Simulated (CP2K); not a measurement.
# SiSbH4 (SMILES [SiH3][SbH]), step by step

Wanted: a structure relaxation (GFN2-xTB), then vibrational wavenumbers of SiSbH4. 

Program for the calculation: CP2K 2026.2.

7 further runs of the same task are left out: 1 that didn't finish, 6 set aside as unsound or not needed.

## (1) The structure to begin with

The species is SiSbH4 (6 atoms), meant as a doublet with charge 0. SMILES: `[SiH3][SbH]`. All atoms were displaced at random from a relaxed shape. The run starts from this shape.

Bond lengths: Si1–Sb2 2.500 Å, Si1–H3 1.437 Å, Si1–H4 1.492 Å, Si1–H5 1.437 Å, Sb2–H6 1.757 Å. Angles: Si1–Sb2–H6 88.5°, Sb2–Si1–H3 113.5°, Sb2–Si1–H4 105.2°, Sb2–Si1–H5 117.2°, H3–Si1–H4 105.5°, H3–Si1–H5 106.6°, H4–Si1–H5 108.1°.

## (2) A geometry optimisation at GFN2-xTB (run 1)

File qs.inp:

```
&GLOBAL
  PROJECT qs
  RUN_TYPE GEO_OPT
  PRINT_LEVEL LOW
&END GLOBAL
&FORCE_EVAL
  METHOD Quickstep
  &DFT
    MULTIPLICITY 2
    LSD T
    &QS
      METHOD XTB
      EPS_DEFAULT 1.0E-10
      &XTB
        GFN_TYPE TBLITE
        &TBLITE
          METHOD GFN2
        &END TBLITE
        CHECK_ATOMIC_CHARGES F
      &END XTB
    &END QS
    &POISSON
      PERIODIC NONE
      POISSON_SOLVER ANALYTIC
    &END POISSON
    &SCF
      SCF_GUESS ATOMIC
      EPS_SCF 1.0E-07
      MAX_SCF 150
      ADDED_MOS 4
      &DIAGONALIZATION
        ALGORITHM STANDARD
      &END DIAGONALIZATION
      &MIXING
        METHOD DIRECT_P_MIXING
        ALPHA 0.4
      &END MIXING
      &SMEAR ON
        METHOD FERMI_DIRAC
        ELECTRONIC_TEMPERATURE [K] 300
      &END SMEAR
    &END SCF
    &PRINT
      &MOMENTS
        PERIODIC F
        REFERENCE COM
        MAX_MOMENT 1
      &END MOMENTS
      &MULLIKEN OFF
      &END MULLIKEN
      &HIRSHFELD OFF
      &END HIRSHFELD
    &END PRINT
  &END DFT
  &SUBSYS
    &CELL
      ABC 13.3 12.4 13.4
      PERIODIC NONE
    &END CELL
    &COORD
      Si    -0.252847    -0.237923    -0.506278
      Sb    -0.175326     0.719861     1.802002
      H      0.422871    -1.500073    -0.625747
      H     -1.693886    -0.530525    -0.760847
      H      0.229994     0.589097    -1.577715
      H      1.558688     0.928627     1.607138
    &END COORD
    &TOPOLOGY
      &CENTER_COORDINATES
      &END CENTER_COORDINATES
    &END TOPOLOGY
  &END SUBSYS
&END FORCE_EVAL
&MOTION
  &GEO_OPT
    OPTIMIZER BFGS
    MAX_ITER 100
    MAX_FORCE 1.0E-04
    RMS_FORCE 6.7E-05
  &END GEO_OPT
  &PRINT
    &TRAJECTORY
      &EACH
        GEO_OPT 1
      &END EACH
    &END TRAJECTORY
    &FORCES ON
      &EACH
        GEO_OPT 1
      &END EACH
    &END FORCES
    &RESTART OFF
    &END RESTART
    &RESTART_HISTORY OFF
    &END RESTART_HISTORY
  &END PRINT
&END MOTION
```

Started as:

```console
$ OMP_NUM_THREADS=1 cp2k.psmp -i qs.inp > qs.out 2>&1
```

Log:

```text
CP2K| version string:                                       CP2K version 2026.2
[...]
 GLOBAL| Method name                                                        CP2K
[...]
 GLOBAL| Run type                                                        GEO_OPT
[...]
                             - Atoms:                                          6
[...]
                             - Spherical basis functions:                     22
[...]
 Number of electrons:                                                          7
[...]
  *** SCF run converged in    15 steps ***
[...]
 ENERGY| Total FORCE_EVAL ( QS ) energy [hartree]             -5.953477661241650
[...]
 OPT| Step number                                                              0
[...]
 OPT| Total energy [hartree]                                       -5.9534776612
[...]
 OPT| Step number                                                              8
[...]
 OPT| Total energy [hartree]                                       -5.9548711251
[...]
 OPT| Step number                                                              9
[...]
 OPT| Total energy [hartree]                                       -5.9548715132
[...]
 ***                    GEOMETRY OPTIMIZATION COMPLETED                      ***
[...]
  *** SCF run converged in     3 steps ***
[...]
  Fermi energy:                                                -0.30118912705605
[...]
 TB_DIPOLE| Moment [Debye]         -0.81446795       0.06221712       0.44362182
 TB_DIPOLE| Derivative [a.u.]       0.00000000       0.00000000       0.00000000
 ENERGY| Total FORCE_EVAL ( QS ) energy [hartree]             -5.954871513240752
[...]
```

It took 1.1 s on 1 thread of Arm Neoverse N1, shared host; peak memory 0.14 GiB.

Step by step:

```tsv
step	energy from the first frame kept (eV)	largest force (eV/Å)
1	0.0000	0.4376
2	-0.0058	0.0515
3	-0.0066	0.0384
4	-0.0070	0.0476
5	-0.0072	0.0249
6	-0.0073	0.0107
7	-0.0073	0.0117
8	-0.0074	0.0108
9	-0.0074	0.0044
10	-0.0074	0.0044
```

After the run. Bond lengths: Si1–Sb2 2.544 Å, Si1–H3 1.462 Å, Si1–H4 1.462 Å, Si1–H5 1.461 Å, Sb2–H6 1.724 Å. Angles: Si1–Sb2–H6 89.7°, Sb2–Si1–H3 113.2°, Sb2–Si1–H4 107.7°, Sb2–Si1–H5 113.5°, H3–Si1–H4 107.4°, H3–Si1–H5 107.3°, H4–Si1–H5 107.5°.

## (3) The harmonic vibrations at GFN2-xTB (run 2)

File job.py:

```python
import numpy as np
from ase import Atoms
from ase.calculators.cp2k import CP2K
from ase.vibrations import Vibrations
from ase.thermochemistry import IdealGasThermo

atoms = Atoms(['Si', 'Sb', 'H', 'H', 'H', 'H'],
              positions=[(6.433686, 6.219891, 6.075810),
                         (6.572909, 7.237533, 8.403258),
                         (7.151528, 4.952308, 5.957699),
                         (5.025127, 5.952531, 5.792089),
                         (6.934787, 7.101726, 5.023995),
                         (8.277070, 7.419417, 8.212839)])
atoms.set_cell([13.3, 12.5, 13.4])
atoms.center()
template = """
&FORCE_EVAL
   METHOD QUICKSTEP
   &DFT
      MULTIPLICITY 2
      UNRESTRICTED_KOHN_SHAM T
      &QS
         METHOD XTB
         EPS_DEFAULT 1.0E-10
         &XTB
            GFN_TYPE TBLITE
            &TBLITE
               METHOD GFN2
            &END TBLITE
            CHECK_ATOMIC_CHARGES F
         &END XTB
      &END QS
      &POISSON
         PERIODIC NONE
         POISSON_SOLVER ANALYTIC
      &END POISSON
      &SCF
         SCF_GUESS ATOMIC
         EPS_SCF 1.0E-08
         MAX_SCF 150
         ADDED_MOS 4
         &DIAGONALIZATION
            ALGORITHM STANDARD
         &END DIAGONALIZATION
         &MIXING
            METHOD DIRECT_P_MIXING
            ALPHA 0.4
         &END MIXING
         &SMEAR ON
            METHOD FERMI_DIRAC
            ELECTRONIC_TEMPERATURE [K] 300
         &END SMEAR
      &END SCF
      &PRINT
         &MOMENTS
            PERIODIC F
            REFERENCE COM
            MAX_MOMENT 1
         &END MOMENTS
         &MULLIKEN OFF
         &END MULLIKEN
         &HIRSHFELD OFF
         &END HIRSHFELD
      &END PRINT
   &END DFT
   &SUBSYS
   &END SUBSYS
&END FORCE_EVAL
"""
calculator = CP2K(command="cp2k.psmp -s", label="qs", inp=template, basis_set=None, basis_set_file=None, potential_file=None, pseudo_potential=None, xc=None, cutoff=None, max_scf=None, charge=None, uks=False,
            force_eval_method=None, print_level="LOW", poisson_solver=None, stress_tensor=False)
atoms.calc = calculator
energy = atoms.get_potential_energy()
print(f"energy {energy:.6f} eV")
vib = Vibrations(atoms, delta=0.005)
vib.run()
vib.summary()
modes = vib.get_energies()[-12:]
thermo = IdealGasThermo(vib_energies=modes, potentialenergy=energy, atoms=atoms, geometry="nonlinear", symmetrynumber=1, spin=0.5, ignore_imag_modes=True)
thermo.get_gibbs_energy(temperature=298.15, pressure=101325.0)
```

Started as:

```console
$ OMP_NUM_THREADS=1 python job.py
```

Log:

```text
energy -162.040295 eV
---------------------
  #    meV     cm^-1
---------------------
  0    1.8i     14.3i
  1    0.0i      0.0i
  2    0.0i      0.0i
  3    0.0       0.0
  4    0.4       3.6
  5    0.6       5.2
  6   10.3      82.7
  7   37.2     300.3
  8   46.0     371.0
  9   47.1     380.3
 10   68.0     548.2
 11   93.9     757.3
 12   99.4     801.3
 13  101.2     816.0
 14  176.0    1419.7
 15  278.4    2245.8
 16  278.7    2247.7
 17  279.1    2250.7
---------------------
Zero-point energy: 0.758 eV
Enthalpy components at T = 298.15 K:
===============================
Enthalpy components at T = 298.15 K:
===============================
E_pot               -162.040 eV
E_ZPE                  0.758 eV
Cv_trans (0->T)        0.039 eV
Cv_rot (0->T)          0.039 eV
Cv_vib (0->T)          0.063 eV
-------------------------------
U                   -161.143 eV
===============================
(C_v -> C_p)           0.026 eV
-------------------------------
H                   -161.117 eV
===============================

Entropy components at T = 298.15 K and P = 101325.0 Pa:
=================================================
{"":15s}{"S":13s}     {"T*S:13s}
S_trans (1 bar)    0.0017792 eV/K        0.530 eV
S_rot              0.0010391 eV/K        0.310 eV
S_elec             0.0000597 eV/K        0.018 eV
S_vib              0.0003715 eV/K        0.111 eV
S (1 bar -> P)    -0.0000011 eV/K       -0.000 eV
-------------------------------------------------
S                  0.0032484 eV/K        0.969 eV
=================================================

Free energy components at T = 298.15 K and P = 101325.0 Pa:
=======================
    H       -161.117 eV
 -T*S         -0.969 eV
-----------------------
    G       -162.086 eV
=======================
```

qs.out (excerpt; [...] marks lines left out):

```text
CP2K| version string:                                       CP2K version 2026.2
[...]
 GLOBAL| Method name                                                        CP2K
[...]
 GLOBAL| Run type                                                   ENERGY_FORCE
[...]
 *** WARNING in qs_kind_types.F:2330 :: Information provided in the input ***
 *** file regarding BASIS for KIND <Si> will be ignored!                  ***
 *** WARNING in qs_kind_types.F:2330 :: Information provided in the input ***
 *** file regarding BASIS for KIND <Sb> will be ignored!                  ***
 *** WARNING in qs_kind_types.F:2330 :: Information provided in the input ***
 *** file regarding BASIS for KIND <H> will be ignored!                   ***
[...]
 ENERGY| Total FORCE_EVAL ( QS ) energy [hartree]             -5.954863537444620
[...]
 Number of electrons:                                                          7
[...]
  *** SCF run converged in    12 steps ***
[...]
```

It took 4.5 s on 1 thread of Arm Neoverse N1, shared host; peak memory 0.14 GiB.

## (4) Outcome

```
                                                                  quantity             value
                                  run 1, GFN2-xTB: total energy at the end       -5.95487 Eh
                run 1, GFN2-xTB: dipole moment (from atomic charges alone)            0.93 D
                               run 2, GFN2-xTB: lowest harmonic wavenumber           83 cm⁻¹
                              run 2, GFN2-xTB: highest harmonic wavenumber         2251 cm⁻¹
                                        run 2, GFN2-xTB: zero-point energy       73.1 kJ/mol
run 2, GFN2-xTB: ideal-gas entropy at 298.15 K (symmetry number 1 as used)  74.9 cal/(mol K)
```

The dipole (run 1, GFN2-xTB) comes from point charges on the atoms alone, without atomic dipoles, so it is partial. The optimisation (run 1, GFN2-xTB) took 9 steps and changed the energy by -0.038 eV. All 12 modes (run 2, GFN2-xTB) are real, so the shape is a minimum at this level.
